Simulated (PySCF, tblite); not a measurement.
**C3H15GeNSi2: geometry, infrared bands and NMR shifts**

What infrared bands and NMR shifts should C3H15GeNSi2 (`CN(C)[SiH2][Ge@H]([CH3])[SiH3]`) show?

The runs use tblite 0.8.0 and PySCF 2.14.0, with density-fitted response routines of our own; the level of theory stands in each step. All values are computed, except where a source is named. Atoms are numbered from 0 throughout.

**1. Starting geometry**

22 atoms, charge 0, multiplicity 1; geometry from: force field or distance geometry start.

Bonds of the start (Å): C0–N1 1.45, N1–C2 1.47, N1–Si3 1.81, Si3–Ge4 2.32, Ge4–C5 1.93, Ge4–Si6 2.32, C0–H7 1.12, C0–H8 1.12, C0–H9 1.11, C2–H10 1.12, C2–H11 1.12, C2–H12 1.10, Si3–H13 1.47, Si3–H14 1.47, Ge4–H15 1.54, C5–H16 1.12, C5–H17 1.11, C5–H18 1.11, Si6–H19 1.48, Si6–H20 1.48, Si6–H21 1.47.

**2. Geometry optimisation with GFN2-xTB**

The job: settings as JSON, then the geometry in Å.

```
{"job": {"kind": "relax", "xc": "GFN2-xTB", "basis": "xTB"}, "charge": 0, "multiplicity": 1}
C     -2.889900    -0.728400    -0.666100
N     -1.588300    -0.457300    -0.078300
C     -1.560400     0.867500     0.549800
Si    -0.317900    -0.546200    -1.364000
Ge     1.793100    -0.448600    -0.408000
C      1.778200    -1.363700     1.295800
Si     2.403600     1.766600    -0.114700
H     -3.142700     0.028300    -1.446000
H     -3.679800    -0.701600     0.120900
H     -2.924400    -1.744800    -1.106400
H     -1.740900     1.670900    -0.209500
H     -2.363000     0.937600     1.327100
H     -0.604900     1.046400     1.067500
H     -0.438400    -1.835400    -2.069500
H     -0.490700     0.557400    -2.312000
H      2.810300    -1.124900    -1.353100
H      2.797800    -1.315600     1.750200
H      1.487700    -2.427500     1.148300
H      1.055900    -0.866500     1.981700
H      3.783800     1.823000     0.410500
H      1.493100     2.410900     0.856400
H      2.327400     2.471400    -1.397500
```

The run is started by

```bash
OMP_NUM_THREADS=1 python probes_run.py task.json out
```

This one command runs all jobs of the session in turn.

Standard output:

```text
step      E/eV     max force
  0    -609.07768    1.549
  1    -609.20385    0.878
  2    -609.26937    0.475
  3    -609.29280    0.416
  4    -609.33047    0.387
  5    -609.35242    0.373
  6    -609.38417    0.635
  7    -609.40660    0.542
  8    -609.42628    0.340
  9    -609.44119    0.319
 10    -609.45480    0.224
 11    -609.46546    0.247
 12    -609.47507    0.226
 13    -609.48467    0.206
 14    -609.49352    0.217
 15    -609.50122    0.216
 16    -609.50767    0.232
 17    -609.51239    0.177
 18    -609.51652    0.137
 19    -609.52091    0.186
 20    -609.52545    0.211
 21    -609.53022    0.237
 22    -609.53456    0.196
 23    -609.53763    0.143
 24    -609.54007    0.127
 25    -609.54262    0.127
 26    -609.54517    0.121
 27    -609.54772    0.119
 28    -609.55022    0.121
 29    -609.55257    0.109
 30    -609.55480    0.097
 31    -609.55690    0.096
 32    -609.55876    0.092
 33    -609.56047    0.105
 34    -609.56221    0.100
 35    -609.56406    0.112
 36    -609.56611    0.122
 37    -609.56831    0.123
 38    -609.57035    0.111
 39    -609.57204    0.096
 40    -609.57348    0.084
 41    -609.57483    0.080
 42    -609.57614    0.096
 43    -609.57742    0.080
 44    -609.57868    0.089
 45    -609.57987    0.086
 46    -609.58095    0.068
 47    -609.58193    0.062
 48    -609.58275    0.062
 49    -609.58339    0.085
 50    -609.58400    0.084
 51    -609.58469    0.055
 52    -609.58520    0.044
 53    -609.58553    0.041
 54    -609.58570    0.030
 55    -609.58582    0.028
 56    -609.58595    0.032
 57    -609.58610    0.030
 58    -609.58628    0.030
 59    -609.58648    0.032
 60    -609.58669    0.027
 61    -609.58685    0.031
 62    -609.58696    0.025
 63    -609.58702    0.015
 64    -609.58708    0.016
 65    -609.58713    0.017
 66    -609.58719    0.022
 67    -609.58725    0.019
 68    -609.58730    0.012
 69    -609.58733    0.012
 70    -609.58736    0.011
 71    -609.58738    0.011
 72    -609.58741    0.011
 73    -609.58743    0.010
```

The steps of the relaxation: (not every step is listed)

```tsv
step	energy from step 0 (eV)	largest force (eV/Å)
0	0.0000	1.5490
1	-0.1262	0.8780
2	-0.1917	0.4750
3	-0.2151	0.4164
4	-0.2528	0.3873
5	-0.2747	0.3730
6	-0.3065	0.6346
7	-0.3289	0.5417
8	-0.3486	0.3395
14	-0.4158	0.2168
20	-0.4478	0.2112
26	-0.4675	0.1213
32	-0.4811	0.0924
38	-0.4927	0.1114
44	-0.5010	0.0894
50	-0.5063	0.0835
56	-0.5083	0.0323
62	-0.5093	0.0248
68	-0.5096	0.0116
69	-0.5096	0.0122
70	-0.5097	0.0108
71	-0.5097	0.0108
72	-0.5097	0.0110
73	-0.5098	0.0099
```

Close pairs (by a distance rule), those that changed most:

```tsv
bond	before (Å)	after (Å)	change (Å)
N1–Si3	1.810	1.719	-0.091
Ge4–C5	1.934	1.989	+0.055
Ge4–Si6	2.316	2.354	+0.037
C5–H16	1.117	1.088	-0.030
N1–C2	1.466	1.439	-0.028
Si3–Ge4	2.319	2.346	+0.027
C5–H17	1.113	1.087	-0.025
C5–H18	1.113	1.088	-0.025
```

The end geometry stands in the next job.

**3. Harmonic vibrations with GFN2-xTB**

The job: settings as JSON, then the geometry in Å.

```
{"job": {"kind": "ir", "xc": "GFN2-xTB", "basis": "xTB"}, "charge": 0, "multiplicity": 1}
C     -3.000833    -0.646939    -0.735522
N     -1.651843    -0.292660    -0.383621
C     -1.601527     0.831023     0.513371
Si    -0.363424    -0.690341    -1.449937
Ge     1.684093    -0.285662    -0.378660
C      1.794353    -1.328780     1.311216
Si     2.563146     1.868810    -0.025384
H     -3.502599     0.158003    -1.286569
H     -3.580884    -0.856071     0.168001
H     -2.991477    -1.535388    -1.359798
H     -2.048182     1.729888     0.068759
H     -2.152073     0.599582     1.430825
H     -0.568441     1.055276     0.776301
H     -0.582173    -2.109810    -1.758318
H     -0.407894     0.015343    -2.750412
H      2.700494    -1.001773    -1.272222
H      2.796384    -1.301258     1.733397
H      1.530897    -2.370058     1.142500
H      1.108344    -0.932099     2.056761
H      3.944722     1.838677     0.459799
H      1.776933     2.603592     0.973417
H      2.541572     2.670032    -1.250868
```

Standard output:

```text
mode    cm-1     km/mol
  1       8.4      0.08
  2      39.5      0.03
  3      43.1      0.28
  4      74.6      0.59
  5      89.1      1.19
  6     119.7      0.82
  7     131.0      1.09
  8     140.1      6.54
  9     151.6      2.44
 10     196.2      0.29
 11     247.7      3.73
 12     262.8      3.90
 13     347.0      3.87
 14     381.1      3.24
 15     407.6      1.97
 16     434.2     16.28
 17     446.0     16.93
 18     456.1     31.41
 19     563.3     33.80
 20     589.0     35.24
 21     604.5     62.94
 22     643.9    414.48
 23     684.1     43.32
 24     732.1    616.77
 25     768.0    112.70
 26     791.2    240.13
 27     801.4    235.69
 28     804.4     80.90
 29     816.5    267.43
 30     837.4     84.29
 31    1034.9     84.80
 32    1055.4      6.48
 33    1088.5      1.24
 34    1126.7      5.14
 35    1208.8     55.99
 36    1304.4     68.92
 37    1331.6      1.49
 38    1417.7      1.14
 39    1428.6      0.24
 40    1471.4      0.63
 41    1476.6      0.14
 42    1477.9      0.14
 43    1489.7      3.39
 44    1501.5      7.46
 45    1511.3      2.12
 46    1794.9    611.47
 47    2087.3    348.28
 48    2192.0    249.86
 49    2206.1    364.66
 50    2236.6    257.27
 51    2240.1    383.28
 52    2883.2     53.00
 53    2891.8     75.15
 54    2940.1     30.64
 55    2948.3     89.18
 56    2998.0     63.12
 57    3000.6     27.49
 58    3004.1     30.37
 59    3010.9     15.02
 60    3045.7     29.56
```

Which atoms move in the most intense modes:

```tsv
cm⁻¹	km/mol	atoms
644	414.5	H15 80 %
732	616.8	Si3 24 %, H13 20 %, H14 15 %
816	267.4	H13 32 %, H14 31 %
1795	611.5	H15 99 %
2087	348.3	H14 95 %
2206	364.7	H20 95 %
2237	257.3	H19 86 %, H21 12 %
2240	383.3	H21 85 %, H19 11 %
```

**4. Shielding tensors: PBE0/pcSseg-1**

The job, as its differences from that of step 3:

```diff
@@ -1,2 +1,2 @@
-{"job": {"kind": "ir", "xc": "GFN2-xTB", "basis": "xTB"}, "charge": 0, "multiplicity": 1}
+{"job": {"kind": "nmr", "xc": "PBE0", "basis": "pcSseg-1"}, "charge": 0, "multiplicity": 1}
 C     -3.000833    -0.646939    -0.735522
```

With the program's defaults for keys left out, this is: GIAO PBE0/pcSseg-1 NMR shielding, non-relativistic, gas phase.

Standard output:

```text
coarse grid: 77984 points
cycle   1  E = -2833.0277638846  dE = -3.790e-01  |g| = 9.261e-01  |ddm| = 4.168e+00
cycle   2  E = -2832.9742659230  dE =  5.350e-02  |g| = 9.989e-01  |ddm| = 1.235e+00
cycle   3  E = -2833.1051721310  dE = -1.309e-01  |g| = 1.433e-01  |ddm| = 8.752e-01
cycle   4  E = -2833.1092115755  dE = -4.039e-03  |g| = 5.685e-02  |ddm| = 1.805e-01
cycle   5  E = -2833.1097622327  dE = -5.507e-04  |g| = 8.716e-03  |ddm| = 5.405e-02
cycle   6  E = -2833.1097789860  dE = -1.675e-05  |g| = 2.232e-03  |ddm| = 1.191e-02
cycle   7  E = -2833.1097803632  dE = -1.377e-06  |g| = 6.435e-04  |ddm| = 2.995e-03
final grid: 162088 points
cycle   8  E = -2833.1098761703  dE = -4.695e-08  |g| = 8.091e-04  |ddm| = 2.718e-03
cycle   9  E = -2833.1098760352  dE =  1.351e-07  |g| = 1.109e-03  |ddm| = 1.870e-03
cycle  10  E = -2833.1098763308  dE = -2.956e-07  |g| = 7.837e-05  |ddm| = 1.071e-03
cycle  11  E = -2833.1098763320  dE = -1.232e-09  |g| = 1.617e-05  |ddm| = 7.934e-05
cycle  12  E = -2833.1098763321  dE = -5.457e-11  |g| = 3.826e-06  |ddm| = 1.839e-05
converged SCF energy = -2833.1098763321

GIAO shielding tensors (ppm)
atom      isotropic    diamagn.    paramagn.     s11        s22        s33       span
  0 C      143.703     241.575     -97.872    120.293    124.250    186.565     66.272
  1 N      256.960     328.313     -71.354    223.502    261.330    286.047     62.545
  2 C      143.013     248.904    -105.891    122.230    125.189    181.620     59.390
  3 Si     376.076     882.723    -506.647    291.939    361.028    475.260    183.322
  4 Ge    1639.492    2762.200   -1122.708   1571.269   1583.760   1763.446    192.177
  5 C      192.804     251.737     -58.933    187.476    193.342    197.595     10.118
  6 Si     454.578     880.873    -426.295    435.493    449.113    479.129     43.637
  7 H       29.190      27.231       1.959     24.634     26.642     36.293     11.660
  8 H       29.126      27.994       1.132     24.466     26.432     36.481     12.014
  9 H       28.832      28.462       0.370     23.933     27.135     35.428     11.495
 10 H       29.268      31.372      -2.104     26.008     26.093     35.704      9.696
 11 H       29.124      31.852      -2.727     25.738     25.926     35.709      9.970
 12 H       28.979      34.506      -5.527     22.450     30.795     33.691     11.241
 13 H       26.692      31.320      -4.628     22.793     25.646     31.638      8.845
 14 H       26.558      30.325      -3.766     22.281     25.186     32.209      9.928
 15 H       28.206      31.461      -3.255     21.945     22.584     40.090     18.145
 16 H       31.338      30.002       1.336     25.337     28.335     40.342     15.006
 17 H       31.242      31.586      -0.344     25.494     28.133     40.099     14.604
 18 H       31.350      33.202      -1.852     25.772     29.571     38.707     12.935
 19 H       28.015      28.808      -0.794     23.921     25.568     34.554     10.632
 20 H       28.083      29.021      -0.937     24.092     26.659     33.498      9.406
 21 H       28.062      28.886      -0.824     24.026     25.620     34.540     10.514
```

Run time: 86 s. Hardware: 1 thread of Arm Neoverse N1, shared host; peak memory 0.99 GiB.

The references, computed at this level on geometries of the same kind, shield at (ppm): ¹H TMS 31.72, ¹³C TMS 186.9, ²⁹Si TMS 349.2, ¹⁵N NH3 267.7, ⁷³Ge GeMe4 1331. Their shielding less the atom's gives the shift. The references are single molecules in the gas phase, so shifts against H2O, NH3, PH3, H3PO4 or CFCl3 are not on the usual liquid scales and can be off by tens of ppm. Atoms listed in one row are averaged.

```tsv
atoms	environment	σ (ppm)	δ (ppm)
C0, C2	methyl carbon bonded to N	143.4	43.6
C5	methyl carbon bonded to Ge	192.8	-5.9
H14	hydrogen on a silicon bonded to Ge, N	26.56	5.16
H13	hydrogen on a silicon bonded to Ge, N	26.69	5.02
H19, H20, H21	hydrogen on a silicon bonded to Ge	28.05	3.66
H15	hydrogen on a germanium bonded to C, 2 Si	28.21	3.51
H7, H8, H9, H10, H11, H12	hydrogen on a methyl carbon bonded to N	29.09	2.63
H16, H17, H18	hydrogen on a methyl carbon bonded to Ge	31.31	0.41
N1	nitrogen bonded to 2 C, Si	257.0	10.8
Si3	silicon bonded to Ge, N, 2 H	376.1	-26.9
Si6	silicon bonded to Ge, 3 H	454.6	-105.4
Ge4	germanium bonded to C, 2 Si, H	1639	-309
```

The run also stored atomic charges by several schemes (e):

```tsv
atoms	Mulliken	IAO	Hirshfeld	ESP fit
C0, C2	-0.07	-0.29	-0.07	-0.41
N1	-0.78	-0.50	-0.18	-0.10
Si3	0.75	0.63	0.27	0.29
Ge4	-0.44	0.20	0.18	0.20
C5	-0.51	-0.65	-0.20	-0.52
Si6	0.40	0.31	0.21	0.18
```

Mayer bond orders: C0–N1 0.96, N1–C2 0.97, N1–Si3 0.98, Si3–Ge4 0.87, Ge4–C5 0.99, Ge4–Si6 0.90.

**5. Outcome**

| quantity | value |
| --- | --- |
| strongest single infrared mode (GFN2-xTB) | 732 cm⁻¹, 617 km/mol |
| zero-point energy (GFN2-xTB) | 103.0 kcal/mol |
| ¹³C shifts against TMS (PBE0/pcSseg-1, means over atoms taken as alike) | 43.6, -5.9 ppm |
| ¹H shifts against TMS (PBE0/pcSseg-1, means over atoms taken as alike) | 5.16, 5.02, 3.66, 3.51, 2.63, 0.41 ppm |
| ¹⁵N shifts against NH3 (PBE0/pcSseg-1) | 10.8 ppm |
| ²⁹Si shifts against TMS (PBE0/pcSseg-1) | -26.9, -105.4 ppm |
| ⁷³Ge shifts against GeMe4 (PBE0/pcSseg-1) | -309 ppm |

**Reading.** Relaxing lowered the energy by 0.510 eV in 73 steps; the close pair that moved most is N1–Si3, from 1.810 to 1.719 Å. All 60 modes are real, so the xTB geometry is a minimum. The strongest single mode, at 732 cm⁻¹, is spread over several atoms, Si3, H13, H14 among them. Unscaled tight-binding wavenumbers are off by several per cent, some by more. Its intensities can rank the bands wrongly. The most deshielded carbon is C0, C2 (mean) (methyl carbon bonded to N), at 43.6 ppm: deshielded by the electronegative neighbour. Spin-orbit coupling is left out, which matters for shieldings and couplings at and beside the heavy atoms.
